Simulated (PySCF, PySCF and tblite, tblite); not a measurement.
# C₆H₉NO₂: a path driven as rotation about a bond, and NMR exchange, part 2 of 2

PySCF and tblite. Atoms count from 0. Earlier steps stand in the parts before.

## (8) Shieldings, saddle of leg 1: BP86/pcSseg-1

Job settings and geometry (Å):

```
{"job": {"kind": "nmr", "xc": "BP86", "basis": "pcSseg-1", "pop": false}, "charge": 0, "multiplicity": 1}
C     -2.738682    -0.164165     0.227637
C     -1.610495     0.857503     0.096860
C     -0.306757     0.328955     0.660614
O      0.228408     0.760410     1.653847
N      0.186340    -0.743941    -0.035069
C      1.484628    -1.231024     0.210962
C      2.588548    -0.561055    -0.129029
C      2.549636     0.713390    -0.854160
O      1.613624     1.130013    -1.489283
H     -3.666254     0.255045    -0.155086
H     -2.886252    -0.428081     1.272135
H     -2.518439    -1.073103    -0.327958
H     -1.455700     1.124292    -0.950687
H     -1.865025     1.761214     0.651139
H     -0.193784    -0.916697    -0.954412
H      1.536777    -2.163740     0.764052
H      3.561458    -0.937886     0.145880
H      3.491968     1.288870    -0.787442
```

Output:

```text
coarse grid: 15336 points
cycle   1  E = -438.7846798856  dE =  1.327e+00  |g| = 1.237e+00  |ddm| = 3.865e+00
cycle   2  E = -435.0726415667  dE =  3.712e+00  |g| = 3.555e+00  |ddm| = 5.012e+00
cycle   3  E = -438.8385256151  dE = -3.766e+00  |g| = 9.968e-01  |ddm| = 4.592e+00
cycle   4  E = -439.0752658612  dE = -2.367e-01  |g| = 2.597e-01  |ddm| = 9.792e-01
cycle   5  E = -439.0644022494  dE =  1.086e-02  |g| = 3.578e-01  |ddm| = 5.011e-01
cycle   6  E = -439.0890498718  dE = -2.465e-02  |g| = 9.711e-02  |ddm| = 3.311e-01
cycle   7  E = -439.0908265904  dE = -1.777e-03  |g| = 3.102e-02  |ddm| = 8.322e-02
cycle   8  E = -439.0910161583  dE = -1.896e-04  |g| = 1.082e-02  |ddm| = 3.006e-02
cycle   9  E = -439.0910416197  dE = -2.546e-05  |g| = 5.126e-03  |ddm| = 1.228e-02
cycle  10  E = -439.0910471495  dE = -5.530e-06  |g| = 2.103e-03  |ddm| = 5.539e-03
final grid: 149008 points
cycle  11  E = -439.1928469659  dE = -5.014e-05  |g| = 1.349e-02  |ddm| = 4.248e-02
cycle  12  E = -439.1925706944  dE =  2.763e-04  |g| = 3.862e-02  |ddm| = 3.734e-02
cycle  13  E = -439.1928801223  dE = -3.094e-04  |g| = 3.686e-03  |ddm| = 3.132e-02
cycle  14  E = -439.1928835594  dE = -3.437e-06  |g| = 5.990e-04  |ddm| = 3.744e-03
cycle  15  E = -439.1928836266  dE = -6.712e-08  |g| = 3.453e-04  |ddm| = 7.419e-04
cycle  16  E = -439.1928836559  dE = -2.934e-08  |g| = 9.223e-05  |ddm| = 3.215e-04
cycle  17  E = -439.1928836579  dE = -2.015e-09  |g| = 3.328e-05  |ddm| = 9.784e-05
cycle  18  E = -439.1928836581  dE = -1.620e-10  |g| = 1.911e-05  |ddm| = 3.792e-05
converged SCF energy = -439.1928836581

GIAO shielding tensors (ppm)
atom      isotropic    diamagn.    paramagn.     s11        s22        s33       span
  0 C      165.396     246.276     -80.880    151.713    164.620    179.856     28.143
  1 C      143.226     252.807    -109.582    121.265    136.090    172.322     51.057
  2 C        7.559     249.701    -242.142    -82.282     24.360     80.598    162.880
  3 O     -103.951     404.406    -508.357   -420.394   -199.095    307.635    728.030
  4 N      121.206     332.694    -211.488     36.516    119.222    207.881    171.366
  5 C       28.661     250.321    -221.660    -63.136     27.982    121.137    184.273
  6 C       43.717     260.448    -216.731    -60.149     58.314    132.986    193.135
  7 C      -10.714     244.227    -254.941    -92.303    -29.216     89.377    181.680
  8 O     -355.401     410.465    -765.866  -1029.259   -415.892    378.949   1408.207
  9 H       30.373      27.229       3.145     26.418     27.712     36.990     10.572
 10 H       30.281      28.918       1.362     26.803     28.402     35.637      8.834
 11 H       30.611      30.844      -0.233     26.704     30.126     35.002      8.298
 12 H       29.176      32.890      -3.714     26.279     28.600     32.650      6.371
 13 H       29.698      31.045      -1.347     26.109     29.016     33.968      7.859
 14 H       26.301      37.311     -11.010     21.651     28.165     29.086      7.434
 15 H       24.891      29.909      -5.018     21.242     25.101     28.330      7.087
 16 H       25.186      30.594      -5.408     21.744     26.266     27.547      5.802
 17 H       21.481      26.121      -4.640     19.291     20.930     24.222      4.931
```

Run time: 36 s. Hardware: 1 thread of Intel Xeon 6975P-C, shared host; peak memory 0.72 GiB.

In short: HOMO -5.70 eV, LUMO -3.28 eV; dipole 3.16 D.

## (9) Shieldings, end: BP86/pcSseg-1

Job settings and geometry (Å):

```
{"job": {"kind": "nmr", "xc": "BP86", "basis": "pcSseg-1", "pop": false}, "charge": 0, "multiplicity": 1}
C     -2.635295    -0.102225     0.800399
C     -1.710916     0.725829    -0.093506
C     -0.258131     0.431359     0.217858
O      0.442560     1.152498     0.892901
N      0.177793    -0.757185    -0.297642
C      1.434975    -1.297047    -0.040151
C      2.527113    -0.561151     0.151339
C      2.592452     0.899721    -0.073083
O      2.311869     1.443353    -1.109379
H     -3.673588     0.145214     0.593819
H     -2.432401     0.110760     1.847122
H     -2.498276    -1.169134     0.634302
H     -1.909936     0.514000    -1.145723
H     -1.881112     1.786676     0.089458
H     -0.494328    -1.349049    -0.761640
H      1.446189    -2.374870     0.065585
H      3.446508    -1.028445     0.470510
H      3.038084     1.459417     0.770610
```

Output:

```text
coarse grid: 15336 points
cycle   1  E = -438.7864070248  dE =  1.359e+00  |g| = 1.234e+00  |ddm| = 3.877e+00
cycle   2  E = -434.7308515399  dE =  4.056e+00  |g| = 3.843e+00  |ddm| = 7.080e+00
cycle   3  E = -438.9209611696  dE = -4.190e+00  |g| = 7.893e-01  |ddm| = 6.910e+00
cycle   4  E = -439.0796585710  dE = -1.587e-01  |g| = 2.614e-01  |ddm| = 1.034e+00
cycle   5  E = -439.0837630816  dE = -4.105e-03  |g| = 2.170e-01  |ddm| = 3.445e-01
cycle   6  E = -439.0938969557  dE = -1.013e-02  |g| = 5.393e-02  |ddm| = 2.062e-01
cycle   7  E = -439.0945448167  dE = -6.479e-04  |g| = 2.202e-02  |ddm| = 5.958e-02
cycle   8  E = -439.0946220637  dE = -7.725e-05  |g| = 1.008e-02  |ddm| = 2.340e-02
cycle   9  E = -439.0946413853  dE = -1.932e-05  |g| = 3.603e-03  |ddm| = 1.065e-02
cycle  10  E = -439.0946450523  dE = -3.667e-06  |g| = 1.045e-03  |ddm| = 3.450e-03
final grid: 149008 points
cycle  11  E = -439.1971240808  dE = -5.504e-05  |g| = 1.243e-02  |ddm| = 3.819e-02
cycle  12  E = -439.1969402091  dE =  1.839e-04  |g| = 3.282e-02  |ddm| = 3.297e-02
cycle  13  E = -439.1971515137  dE = -2.113e-04  |g| = 3.812e-03  |ddm| = 2.747e-02
cycle  14  E = -439.1971547081  dE = -3.194e-06  |g| = 5.595e-04  |ddm| = 3.202e-03
cycle  15  E = -439.1971547326  dE = -2.446e-08  |g| = 3.331e-04  |ddm| = 7.521e-04
cycle  16  E = -439.1971547580  dE = -2.539e-08  |g| = 1.158e-04  |ddm| = 3.418e-04
cycle  17  E = -439.1971547608  dE = -2.788e-09  |g| = 4.090e-05  |ddm| = 1.155e-04
cycle  18  E = -439.1971547611  dE = -2.817e-10  |g| = 1.888e-05  |ddm| = 4.706e-05
converged SCF energy = -439.1971547611

GIAO shielding tensors (ppm)
atom      isotropic    diamagn.    paramagn.     s11        s22        s33       span
  0 C      166.116     246.413     -80.297    153.969    163.119    181.261     27.292
  1 C      144.501     252.407    -107.906    123.542    138.254    171.707     48.165
  2 C       13.220     251.360    -238.140    -76.444     26.028     90.075    166.520
  3 O     -106.458     405.742    -512.199   -469.686   -192.355    342.666    812.352
  4 N      106.468     332.850    -226.383     -9.158    146.951    181.610    190.768
  5 C       58.495     251.285    -192.791    -34.321     69.448    140.357    174.678
  6 C       55.539     261.049    -205.510    -38.189     68.825    135.981    174.170
  7 C       -7.497     244.876    -252.373    -99.628    -11.391     88.529    188.157
  8 O     -288.951     404.235    -693.186   -859.189   -373.806    366.142   1225.330
  9 H       30.327      27.115       3.212     26.355     27.467     37.158     10.803
 10 H       30.270      29.375       0.895     26.563     28.751     35.496      8.932
 11 H       30.740      30.816      -0.075     26.482     30.306     35.433      8.951
 12 H       29.678      32.448      -2.770     26.787     28.897     33.349      6.562
 13 H       29.435      31.106      -1.672     25.593     28.811     33.900      8.306
 14 H       25.340      36.426     -11.086     20.445     26.210     29.364      8.918
 15 H       25.938      29.923      -3.984     22.296     27.528     27.992      5.696
 16 H       25.813      29.666      -3.853     23.715     26.073     27.651      3.937
 17 H       21.596      27.895      -6.299     19.723     21.280     23.787      4.064
```

Wall time 37 s (1 thread of Intel Xeon 6975P-C, shared host); peak memory 0.71 GiB.

Key values: HOMO -5.36 eV, LUMO -2.14 eV; dipole 4.82 D.

## (10) Barriers, rates and exchange

Job settings and geometry (Å):

```
{"job": {"smiles": "CCC(=O)N/C=C\\C=O", "charge": 0, "mult": 1, "motion": "rotation", "what": "enamine", "atoms": [5, 4], "drives": [{"terms": [["t", [6, 5, 4, 2], 0.25], ["t", [6, 5, 4, 14], 0.25], ["t", [15, 5, 4, 2], 0.25], ["t", [15, 5, 4, 14], 0.25]], "by": 180, "n": 12}], "flip": [5, 4], "study": "path", "level": {"kind": "nmr", "xc": "BP86", "basis": "pcSseg-1"}, "fields": [90, 100, 360], "first": 1, "seed": 704, "kind": "path"}, "charge": 0, "multiplicity": 1}
C     -3.166227     0.024275     0.688732
C     -1.807331     0.407264     0.118122
C     -0.701058    -0.452196     0.687391
O     -0.846861    -1.336372     1.493117
N      0.541696    -0.117275     0.178563
C      1.693240    -0.736433     0.528205
C      2.896919    -0.385788     0.012936
C      3.037963     0.674807    -0.947541
O      2.126451     1.355622    -1.393007
H     -3.946284     0.652795     0.267594
H     -3.164940     0.138688     1.769455
H     -3.388981    -1.014849     0.461729
H     -1.802950     0.295016    -0.969117
H     -1.579094     1.452339     0.342549
H      0.659336     0.635752    -0.506747
H      1.582160    -1.534853     1.252383
H      3.784412    -0.910138     0.323806
H      4.072791     0.857664    -1.285609
```

Output:

```text
stationary points (kcal/mol above the start)
  n  kind          group   xTB      DFT    lowest mode
  0  minimum      Cs       0.00     0.00      37.2
  1  saddle       C1      16.47    23.49    -193.6
  2  minimum      C1      12.80    20.76      43.2

GFN2-xTB energies: T/K, barrier G, reaction G (kcal/mol), k forward, k back (1/s)
 150.00    15.75    12.79    7.1e-11   1.55e+08
 200.00    15.77    12.81   4.84e-05   2.39e+09
 250.00    15.80    12.81       0.16   1.27e+10
 298.15    15.83    12.81       30.9   3.79e+10
 350.00    15.87    12.80    1.8e+03   8.89e+10
 400.00    15.91    12.79   3.38e+04   1.65e+11
 500.00    16.01    12.76   2.09e+06   3.94e+11

BP86/pcSseg-1 + D3(BJ) energies: T/K, barrier G, reaction G (kcal/mol), k forward, k back (1/s)
 150.00    22.77    20.75   4.24e-21   3.65e+09
 200.00    22.79    20.76   1.04e-12   2.55e+10
 250.00    22.82    20.77   1.18e-07   8.43e+10
 298.15    22.85    20.77   0.000222   1.86e+11
 350.00    22.89    20.76     0.0747   3.44e+11
 400.00    22.93    20.75       4.95   5.38e+11
 500.00    23.03    20.72   1.79e+03   1.02e+12
```

Barriers by level (kcal/mol; entropies in cal/(mol K)). Zero-point and thermal terms come from xTB in every row. ΔG‡ leaves symmetry out; the rate counts equivalent paths (a factor of 2); effective ΔG‡, where given, is the barrier that would give that rate by Eyring's equation alone:

| level | ΔE‡ | with zero-point | ΔH‡ | ΔS‡ | ΔG‡ (298 K) | ΔE of reaction | k at 298 K (1/s) | effective ΔG‡ |
| --- | --- | --- | --- | --- | --- | --- | --- | --- |
| GFN2-xTB | 16.47 | 15.67 | 15.59 | -0.8 | 15.83 | 12.80 | 31 | 15.42 |
| BP86/pcSseg-1 + D3(BJ) | 23.49 | 22.68 | 22.61 | -0.8 | 22.85 | 20.76 | 0.00022 | 22.44 |

Sites that the driver pairs across this motion, and where their lines would merge (no couplings; faster rotations or exchange between molecules can average them sooner):

| nucleus | sites: shielding (ppm) | proton frequency (MHz) | spread (Hz) | coalescence (K) | lines at 298 K |
| --- | --- | --- | --- | --- | --- |
| ¹H | H14: 18.71; H14 (end): 25.34 | 360 | 2388 | not given | – |
| ¹⁷O | O8: -249.9; O8 (end): -289.0 | 360 | 1906 | not given | – |
| ¹³C | C6: 76.4; C6 (end): 55.5 | 360 | 1886 | not given | – |
| ¹³C | C5: 40.8; C5 (end): 58.5 | 360 | 1599 | not given | – |
| ¹⁵N | N4: 82.4; N4 (end): 106.5 | 360 | 879 | not given | – |
| ¹H | H15: 24.11; H15 (end): 25.94 | 360 | 657 | not given | – |
| ¹⁷O | O3: -119.0; O3 (end): -106.5 | 360 | 615 | not given | – |
| ¹³C | C0: 172.3; C0 (end): 166.1 | 360 | 560 | not given | – |

A dash: the driver gave no coalescence for this row (it judged the minor form too scarce).

Rows that set an atom against itself at the end compare its shielding in the two forms.

Lines of quadrupolar nuclei are broad, so their coalescence could hardly be seen.

## (11) Summary of results

What follows sums up all 2 parts.

| quantity | value |
| --- | --- |
| barrier (BP86/pcSseg-1 + D3(BJ)) | ΔE‡ 23.5, ΔG‡(298 K) 22.9 kcal/mol |
| barrier (GFN2-xTB) | ΔE‡ 16.5 kcal/mol |
| rate at 298 K | 0.00022 s⁻¹ |
| end of the path | 20.8 kcal/mol from the start |

**Reading.** DFT puts the top 23.5 kcal/mol above the start (xTB: 16.5); the rate from the DFT barrier is 0.00022 s⁻¹ at 298 K. An error of 1.4 kcal/mol changes that rate tenfold.
